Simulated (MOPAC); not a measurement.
# Te2 (ditellurium): PM6-DH2X

Aim: the adiabatic ionisation energy of Te2 (ditellurium) at PM6-DH2X, from 2 runs. 

The calculation is run with MOPAC 23.2.5.

10 further runs of the same task are left out: 1 that didn't finish, 9 set aside as unsound or not needed.

## 1. Starting point

The species is Te2 (2 atoms), meant as a triplet with charge 0. As SMILES, `[Te]=[Te]`. All atoms were displaced at random from a relaxed shape. The run starts from this shape.

Bond lengths: Te1–Te2 2.595 Å.

## 2. A geometry optimisation at PM6-DH2X

run.mop

```
PM6-DH2X CYCLES=300 DISP MULLIK GRADIENTS GNORM=0.01 UHF TRIPLET AUX(PRECISION=9) THREADS=1
Te2 optimise

Te     0.010512    -0.002997     0.015182
Te    -0.011471    -0.001114     2.610581
```

On the command line:

```bash
$ mopac run.mop
```

run.out:

```text
MOPAC v23.2.5
PM6-DH2X CALCULATION RESULTS

 *  PM6-DH2X   - CORRECT DISPERSION, HALOGEN AND HYDROGEN BOND TERMS USING PM6-DH2X
 *  TRIPLET    - SPIN STATE DEFINED AS A TRIPLET
 *  UHF        - UNRESTRICTED HARTREE-FOCK CALCULATION
 *  THREADS=1  - MULTI-THREADING NOT USED
 *  CYCLES=    - DO A MAXIMUM OF 300 STEPS
 *  GNORM      - EXIT WHEN GRADIENT NORM DROPS BELOW 0.010
 *  AUX        - OUTPUT AUXILIARY INFORMATION
 *  GRADIENTS  - ALL GRADIENTS TO BE PRINTED
 *  DISP       - PRINT DISPERSION AND HYDROGEN BOND ENERGIES
 *  MULLIK     - THE MULLIKEN ANALYSIS TO BE PERFORMED
PM6-DH2X CYCLES=300 DISP MULLIK GRADIENTS GNORM=0.01 UHF TRIPLET AUX(PRECISION=9) THREADS=1
 Te2 optimise

   ATOM   CHEMICAL          X               Y               Z
  NUMBER   SYMBOL      (ANGSTROMS)     (ANGSTROMS)     (ANGSTROMS)

     1      Te          0.01051200  *  -0.00299700  *   0.01518200  *
     2      Te         -0.01147100  *  -0.00111400  *   2.61058100  *

          CARTESIAN COORDINATES

    NO.       ATOM           X           Y           Z

     1        Te          0.0105     -0.0030      0.0152
     2        Te         -0.0115     -0.0011      2.6106

           Empirical Formula: Te2  =     2 atoms

      MOLECULAR POINT GROUP   :   D*h

 TRIPLET STATE CALCULATION

          UHF CALCULATION, NO. OF ALPHA ELECTRONS =    7
                           NO. OF BETA  ELECTRONS =    5

          Geometry optimization using EF

          *********************************************
          *                                           *
          *                 WARNING                   *
          *                                           *
          *********************************************

          Dispersion parameters missing for Tellurium

          *********************************************
          *                                           *
          *              END OF WARNING               *
          *                                           *
          *********************************************

          DIAGONAL MATRIX USED AS START HESSIAN

 CYCLE:     1 TIME:   0.004 TIME LEFT:  2.00D  GRAD.:    25.721 HEAT:  25.18674
 CYCLE:     2 TIME:   0.000 TIME LEFT:  2.00D  GRAD.:    12.622 HEAT:  24.70067
 CYCLE:     3 TIME:   0.000 TIME LEFT:  2.00D  GRAD.:     1.356 HEAT:  24.58394
 CYCLE:     4 TIME:   0.004 TIME LEFT:  2.00D  GRAD.:     0.062 HEAT:  24.58248
 CYCLE:     5 TIME:   0.000 TIME LEFT:  2.00D  GRAD.:     0.000 HEAT:  24.58248

     GRADIENT =  0.00044 IS LESS THAN CUTOFF =  0.01000

 -------------------------------------------------------------------------------
 PM6-DH2X CYCLES=300 DISP MULLIK GRADIENTS GNORM=0.01 UHF TRIPLET AUX(PRECISION=9) THREADS=1
 Te2 optimise

     GEOMETRY OPTIMISED USING EIGENVECTOR FOLLOWING (EF).
     SCF FIELD WAS ACHIEVED

                              PM6-DH2X CALCULATION

          FINAL HEAT OF FORMATION =         24.58248 KCAL/MOL =     102.85309 KJ/MOL

          TOTAL ENERGY            =     -13934.79947 KCAL/MOL = ELECTRONIC ENERGY + CORE-CORE REPULSION
          ENERGY OF ATOMS         =      13959.38194 KCAL/MOL
                              SUM =         24.58248 KCAL/MOL
          DISPERSION ENERGY       =          0.00000 KCAL/MOL
                              SUM =         24.58248 KCAL/MOL = FINAL HEAT OF FORMATION

          TOTAL ENERGY            =       -604.27010 EV
          ELECTRONIC ENERGY       =       -773.24752 EV
          CORE-CORE REPULSION     =        168.97742 EV
          COSMO AREA              =        110.53 SQUARE ANGSTROMS
          COSMO VOLUME            =        101.42 CUBIC ANGSTROMS

          GRADIENT NORM           =          0.00044          =       0.00031 PER ATOM
          IONIZATION POTENTIAL    =          8.339513 EV
          ALPHA SOMO LUMO (EV)    =         -8.340  0.349
          BETA  SOMO LUMO (EV)    =         -8.716 -2.124
          NO. OF ALPHA ELECTRONS  =          7
          NO. OF BETA  ELECTRONS  =          5
          MOLECULAR WEIGHT        =        255.2000         POINT GROUP:  D*h

          MOLECULAR DIMENSIONS (Angstroms)

            Atom       Atom       Distance
           Te     2   Te     1     2.53145
           Te     2   Te     1     0.00000
           Te     1   Te     2     0.00000

          SCF CALCULATIONS        =          7

          WALL-CLOCK TIME         =      0.012 SECONDS
          COMPUTATION TIME        =      0.014 SECONDS

       FINAL  POINT  AND  DERIVATIVES

   PARAMETER     ATOM    TYPE            VALUE        GRADIENT
      1          1 Te    CARTESIAN X     0.010425     -0.000216  KCAL/ANGSTROM
      2          1 Te    CARTESIAN Y    -0.002984      0.000018  KCAL/ANGSTROM
      3          1 Te    CARTESIAN Z     0.047202      0.000225  KCAL/ANGSTROM
      4          2 Te    CARTESIAN X    -0.011384      0.000216  KCAL/ANGSTROM
      5          2 Te    CARTESIAN Y    -0.001127     -0.000018  KCAL/ANGSTROM
      6          2 Te    CARTESIAN Z     2.578561     -0.000225  KCAL/ANGSTROM

   ATOM   CHEMICAL          X               Y               Z
  NUMBER   SYMBOL      (ANGSTROMS)     (ANGSTROMS)     (ANGSTROMS)

     1      Te          0.01042486  *  -0.00298416  *   0.04720221  *
     2      Te         -0.01138386  *  -0.00112684  *   2.57856079  *

                             CARTESIAN COORDINATES

   1   Te        0.010424856    -0.002984161     0.047202206
   2   Te       -0.011383856    -0.001126839     2.578560794

           Empirical Formula: Te2  =     2 atoms

      MOLECULAR POINT GROUP   :   D*h

          ALPHA EIGENVALUES
 -81.65598 -65.98963 -11.90581 -11.90581  -9.30217  -8.33951  -8.33951   0.34919

           BETA EIGENVALUES
 -77.18333 -61.17263  -9.73649  -9.73649  -8.71588  -2.12432  -2.12432   1.37661

              NET ATOMIC CHARGES AND DIPOLE CONTRIBUTIONS

  ATOM NO.   TYPE          CHARGE      No. of ELECS.   s-Pop       p-Pop
    1         Te          -0.000000        6.0000     1.94623     4.05377
    2         Te           0.000000        6.0000     1.94623     4.05377
 DIPOLE           X         Y         Z       TOTAL
 POINT-CHG.    -0.000     0.000     0.000     0.000
 HYBRID         0.000    -0.000    -0.000     0.000
 SUM           -0.000     0.000     0.000     0.000

          ATOMIC ORBITAL ELECTRON POPULATIONS

     Atom    s        px        py        pz
    1 Te   1.94623   1.49997   1.50000   1.05381
    2 Te   1.94623   1.49997   1.50000   1.05381

                    (SZ)    =    1.000000
                    (S**2)  =    2.000502

          ATOMIC ORBITAL SPIN POPULATIONS

    Atom   Total    s     px     py     pz
         Atomic
    1 Te  1.0000  0.005  0.500  0.500 -0.005
    2 Te  1.0000  0.005  0.500  0.500 -0.005

           MULLIKEN POPULATION ANALYSIS

        MULLIKEN POPULATIONS AND CHARGES

      NO.  ATOM   POPULATION      CHARGE
        1   Te     6.000000     -0.000000
        2   Te     6.000000      0.000000

 *                    *
 * JOB ENDED NORMALLY *
 *                    *

 TOTAL JOB TIME:             0.02 SECONDS

 == MOPAC DONE ==
```

Run time: 0.04 s. Hardware: 1 thread of Arm Neoverse N1, shared host.

The path in brief:

```csv
step,energy from the first frame kept (eV),largest force (eV/Å)
0,0.0000,0.7887
1,-0.0211,0.3870
2,-0.0261,0.0416
3,-0.0262,0.0019
4,-0.0262,0.0000
```

After the run. Bond lengths: Te1–Te2 2.531 Å.

## 3. The doublet cation: a structure relaxation at PM6-DH2X

calc.mop

```
CYCLES=300 UHF GNORM=0.05 DISP CHARGE=1 PM6-DH2X AUX(PRECISION=9) THREADS=1
Te2

Te     0.010425 1    -0.002984 1     0.047202 1
Te    -0.011384 1    -0.001127 1     2.578561 1
```

On the command line:

```bash
$ mopac calc.mop
```

calc.out:

```text
MOPAC v23.2.5
PM6-DH2X CALCULATION RESULTS

 *  PM6-DH2X   - CORRECT DISPERSION, HALOGEN AND HYDROGEN BOND TERMS USING PM6-DH2X
 *  UHF        - UNRESTRICTED HARTREE-FOCK CALCULATION
 *
 *
 *
 *                 CHARGE ON SYSTEM = +1
 *
 *
 *
 *  THREADS=1  - MULTI-THREADING NOT USED
 *  CYCLES=    - DO A MAXIMUM OF 300 STEPS
 *  GNORM      - EXIT WHEN GRADIENT NORM DROPS BELOW 0.050
 *  AUX        - OUTPUT AUXILIARY INFORMATION
 *  DISP       - PRINT DISPERSION AND HYDROGEN BOND ENERGIES
CYCLES=300 UHF GNORM=0.05 DISP CHARGE=1 PM6-DH2X AUX(PRECISION=9) THREADS=1
 Te2

   ATOM   CHEMICAL          X               Y               Z
  NUMBER   SYMBOL      (ANGSTROMS)     (ANGSTROMS)     (ANGSTROMS)

     1      Te          0.01042500  *  -0.00298400  *   0.04720200  *
     2      Te         -0.01138400  *  -0.00112700  *   2.57856100  *

          CARTESIAN COORDINATES

    NO.       ATOM           X           Y           Z

     1        Te          0.0104     -0.0030      0.0472
     2        Te         -0.0114     -0.0011      2.5786

           Empirical Formula: Te2  =     2 atoms

      MOLECULAR POINT GROUP   :   D*h

          UHF CALCULATION, NO. OF ALPHA ELECTRONS =    6
                           NO. OF BETA  ELECTRONS =    5

          Geometry optimization using EF

          *********************************************
          *                                           *
          *                 WARNING                   *
          *                                           *
          *********************************************

          Dispersion parameters missing for Tellurium

          *********************************************
          *                                           *
          *              END OF WARNING               *
          *                                           *
          *********************************************

          DIAGONAL MATRIX USED AS START HESSIAN

 CYCLE:     1 TIME:   0.000 TIME LEFT:  2.00D  GRAD.:    22.258 HEAT:  216.5205
 CYCLE:     2 TIME:   0.000 TIME LEFT:  2.00D  GRAD.:    18.055 HEAT:  216.3547
 CYCLE:     3 TIME:   0.000 TIME LEFT:  2.00D  GRAD.:     1.314 HEAT:  216.1506
 CYCLE:     4 TIME:   0.004 TIME LEFT:  2.00D  GRAD.:     0.067 HEAT:  216.1495
 CYCLE:     5 TIME:   0.000 TIME LEFT:  2.00D  GRAD.:     0.001 HEAT:  216.1494

     GRADIENT =  0.00099 IS LESS THAN CUTOFF =  0.05000

 -------------------------------------------------------------------------------
 CYCLES=300 UHF GNORM=0.05 DISP CHARGE=1 PM6-DH2X AUX(PRECISION=9) THREADS=1
 Te2

     GEOMETRY OPTIMISED USING EIGENVECTOR FOLLOWING (EF).
     SCF FIELD WAS ACHIEVED

                              PM6-DH2X CALCULATION

          FINAL HEAT OF FORMATION =        216.14945 KCAL/MOL =     904.36929 KJ/MOL

          TOTAL ENERGY            =     -13743.23250 KCAL/MOL = ELECTRONIC ENERGY + CORE-CORE REPULSION
          ENERGY OF ATOMS         =      13959.38194 KCAL/MOL
                              SUM =        216.14945 KCAL/MOL
          DISPERSION ENERGY       =          0.00000 KCAL/MOL
                              SUM =        216.14945 KCAL/MOL = FINAL HEAT OF FORMATION

          TOTAL ENERGY            =       -595.96297 EV
          ELECTRONIC ENERGY       =       -767.45338 EV
          CORE-CORE REPULSION     =        171.49041 EV
          COSMO AREA              =        109.92 SQUARE ANGSTROMS
          COSMO VOLUME            =        100.78 CUBIC ANGSTROMS

          GRADIENT NORM           =          0.00099          =       0.00070 PER ATOM
          IONIZATION POTENTIAL    =         13.514461 EV
          ALPHA SOMO LUMO (EV)    =        -13.514 -8.275
          BETA  SOMO LUMO (EV)    =        -14.120 -8.019
          NO. OF ALPHA ELECTRONS  =          6
          NO. OF BETA  ELECTRONS  =          5
          MOLECULAR WEIGHT        =        255.2000         POINT GROUP:  D*h

          MOLECULAR DIMENSIONS (Angstroms)

            Atom       Atom       Distance
           Te     2   Te     1     2.48549
           Te     2   Te     1     0.00000
           Te     1   Te     2     0.00000

          SCF CALCULATIONS        =          7

          WALL-CLOCK TIME         =      0.012 SECONDS
          COMPUTATION TIME        =      0.014 SECONDS

   ATOM   CHEMICAL          X               Y               Z
  NUMBER   SYMBOL      (ANGSTROMS)     (ANGSTROMS)     (ANGSTROMS)

     1      Te          0.01037136  *  -0.00297624  *   0.07018473  *
     2      Te         -0.01133036  *  -0.00113476  *   2.55557827  *

                             CARTESIAN COORDINATES

   1   Te        0.010371357    -0.002976238     0.070184730
   2   Te       -0.011330357    -0.001134762     2.555578270

           Empirical Formula: Te2  =     2 atoms

      MOLECULAR POINT GROUP   :   D*h

          ALPHA EIGENVALUES
 -88.81282 -71.31662 -17.27988 -16.05834 -14.42049 -13.51446  -8.27508  -4.90825

           BETA EIGENVALUES
 -86.59098 -68.90609 -15.83600 -15.35230 -14.12025  -8.01944  -7.53574  -4.38915

              NET ATOMIC CHARGES AND DIPOLE CONTRIBUTIONS

  ATOM NO.   TYPE          CHARGE      No. of ELECS.   s-Pop       p-Pop
    1         Te           0.500000        5.5000     1.94611     3.55389
    2         Te           0.500000        5.5000     1.94611     3.55389
 DIPOLE           X         Y         Z       TOTAL
 POINT-CHG.    -0.000     0.000     0.000     0.000
 HYBRID         0.000    -0.000    -0.000     0.000
 SUM           -0.000     0.000     0.000     0.000

          ATOMIC ORBITAL ELECTRON POPULATIONS

     Atom    s        px        py        pz
    1 Te   1.94611   1.49997   1.00000   1.05393
    2 Te   1.94611   1.49997   1.00000   1.05393

                    (SZ)    =    0.500000
                    (S**2)  =    0.750124

          ATOMIC ORBITAL SPIN POPULATIONS

    Atom   Total    s     px     py     pz
         Atomic
    1 Te  0.5000  0.003  0.500  0.000 -0.002
    2 Te  0.5000  0.003  0.500  0.000 -0.002

 *                    *
 * JOB ENDED NORMALLY *
 *                    *

 TOTAL JOB TIME:             0.02 SECONDS

 == MOPAC DONE ==
```

It took 0.04 s on 1 thread of Arm Neoverse N1, shared host.

Step by step:

```csv
step,energy from the first frame kept (eV),largest force (eV/Å)
0,0.0000,0.6825
1,-0.0072,0.5536
2,-0.0160,0.0403
3,-0.0161,0.0021
4,-0.0161,0.0000
```

After the run. Bond lengths: Te1–Te2 2.485 Å.

## 4. Summary of results

Level: PM6-DH2X.

| quantity | value |
| --- | --- |
| run 1, PM6-DH2X: total energy at the end | -22.20652 Eh |
| run 1, PM6-DH2X: dipole moment | 0.00 D |
| run 1, PM6-DH2X: HOMO energy (over α and β) | -8.34 eV |
| run 1, PM6-DH2X: LUMO energy (over α and β) | -2.12 eV |
| run 1, PM6-DH2X: bond length | 2.531 Å |
| run 1, PM6-DH2X: heat of formation | 24.6 kcal/mol |
| run 1, PM6-DH2X: ⟨S²⟩ | 2.001 |
| doublet cation: total energy at the end | -21.90124 Eh |
| doublet cation: HOMO energy (over α and β) | -13.51 eV |
| doublet cation: LUMO energy (over α and β) | -8.28 eV |
| doublet cation: bond length | 2.485 Å |
| doublet cation: heat of formation | 216.1 kcal/mol |
| doublet cation: ⟨S²⟩ | 0.750 |
| adiabatic ionisation energy (to the doublet cation, no zero-point term) | 8.307 eV |

In words: The adiabatic ionisation energy (to the doublet cation, no zero-point term) is 8.31 eV (802 kJ/mol). The optimisation (run 1, PM6-DH2X) took 4 steps and changed the energy by -0.026 eV. The optimisation (doublet cation) took 4 steps and changed the energy by -0.016 eV.
